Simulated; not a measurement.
**CBrClI: rigid scan of one bond length, by script**

The task is a rigid scan of one bond length, for CBrClI. SMILES: Cl[C](Br)I.

Program: an electronic-structure code through its Python package. Level of theory: Hartree-Fock/def2-SVP. These are calculated values, not measurements.

## 1. The structure

Bond lengths: Cl1–C2 1.670 Å, C2–Br3 1.835 Å, C2–I4 2.032 Å. Angles: Cl1–C2–Br3 120.3°, Cl1–C2–I4 121.3°, Br3–C2–I4 118.4°.

No structure file is read: the coordinates are typed or built in the script.

## 2. Script

The input, scan_cbrcli.py:

```python
"""Stretching a bond of CBrClI, the rest held rigid."""

import dft
import numpy as np

GEOMETRY = """
Cl   -1.58630    0.17320    0.67290
C    -0.05360    0.03060    0.02590
Br    1.12350    1.43520    0.11790
I     0.57190   -1.69930   -0.83690
"""


def main() -> None:
    cbrcli = dft.Crystal.molecule()
    for line in GEOMETRY.strip().splitlines():
        symbol, *xyz = line.split()
        cbrcli = cbrcli.atom(symbol, [float(v) for v in xyz])

    symbols = [site.symbol for site in cbrcli.cartesian_sites]
    start = np.array([site.position_ang for site in cbrcli.cartesian_sites])
    axis = (start[3] - start[1]) / np.linalg.norm(start[3] - start[1])
    moving = [3]
    lengths, energies = [1.788, 1.869, 1.951, 2.032, 2.113, 2.194, 2.276, 2.398], []
    for length in lengths:
        xyz = start.copy()
        xyz[moving] += (length - np.linalg.norm(start[3] - start[1])) * axis
        point = dft.Crystal.molecule()
        for symbol, place in zip(symbols, xyz):
            point = point.atom(symbol, place.tolist())
        model = point.calculation().basis(gaussian="def2-SVP").functional("hf").spin("collinear", total=1)
        summary = model.run(threads=1, pin="off").report
        energies.append(summary["free_energy_ev"])
        print(f"r = {length:6.3f} A  E = {energies[-1]:.5f} eV  <S^2> = {abs(summary['mean_field']['state']['spin_squared']):.3f}")

    # quartic fit about the minimum
    fit = np.polynomial.Polynomial.fit(lengths, np.array(energies) - min(energies), 4).convert()
    roots = [r.real for r in fit.deriv().roots() if abs(r.imag) < 1e-9 and fit.deriv(2)(r.real) > 0]
    r_e = min(roots, key=lambda r: abs(r - lengths[int(np.argmin(energies))]))
    print(f"minimum of the fit at {r_e:.4f} A, force constant {fit.deriv(2)(r_e):.2f} eV/A^2")


if __name__ == "__main__":
    main()
```

## 3. Launch

On the command line:

```console
$ python scan_cbrcli.py
```

Log:

```text
r =  1.788 A  E = -91588.67242 eV  <S^2> = 0.774
r =  1.869 A  E = -91589.35572 eV  <S^2> = 0.776
r =  1.951 A  E = -91589.74998 eV  <S^2> = 0.778
r =  2.032 A  E = -91589.92912 eV  <S^2> = 0.782
r =  2.113 A  E = -91589.96103 eV  <S^2> = 0.791
r =  2.194 A  E = -91589.89255 eV  <S^2> = 0.808
r =  2.276 A  E = -91589.75997 eV  <S^2> = 0.847
r =  2.398 A  E = -91589.52313 eV  <S^2> = 0.986
minimum of the fit at 2.0915 A, force constant 16.80 eV/A^2
```

Wall time 36 s (1 thread of Arm Neoverse V1, shared host); peak memory 0.41 GiB.

## 4. Run by run

One row for each of the 8 runs:

| run | distance (Å) | energy from run 5 (eV) | <S²> | SCF cycles | CPU time (s) |
| --- | --- | --- | --- | --- | --- |
| 1 | 1.79 | 1.2886 | 0.77 | 14 | 2.8 |
| 2 | 1.87 | 0.6053 | 0.78 | 15 | 2.8 |
| 3 | 1.95 | 0.2111 | 0.78 | 14 | 2.8 |
| 4 | 2.03 | 0.0319 | 0.78 | 14 | 2.9 |
| 5 | 2.11 | 0.0000 | 0.79 | 14 | 3 |
| 6 | 2.19 | 0.0685 | 0.81 | 34 | 4.5 |
| 7 | 2.28 | 0.2011 | 0.85 | 106 | 9.7 |
| 8 | 2.40 | 0.4379 | 0.99 | 73 | 7 |

## 5. What came out

```
                        quantity     value
bond length at the fit's minimum  2.0915 Å
                   runs compared         8
                 range of energy  1.289 eV
      lowest point, distance (Å)      2.11
```

What this shows: The lowest point, at 2.11, lies inside the range. The ends stand 1.29 and 0.438 eV above it. What to keep in mind:
- The rest of the molecule is held rigid at a force-field or estimated start geometry, and the basis set is modest; single-reference methods fail as a bond breaks.
- def2 sets replace the cores of elements past krypton by effective core potentials.
- The run takes the species as open-shell (spin multiplicity 2), which needn't be its ground state.
- Spin-orbit coupling of the heavy open-shell atom is left out.
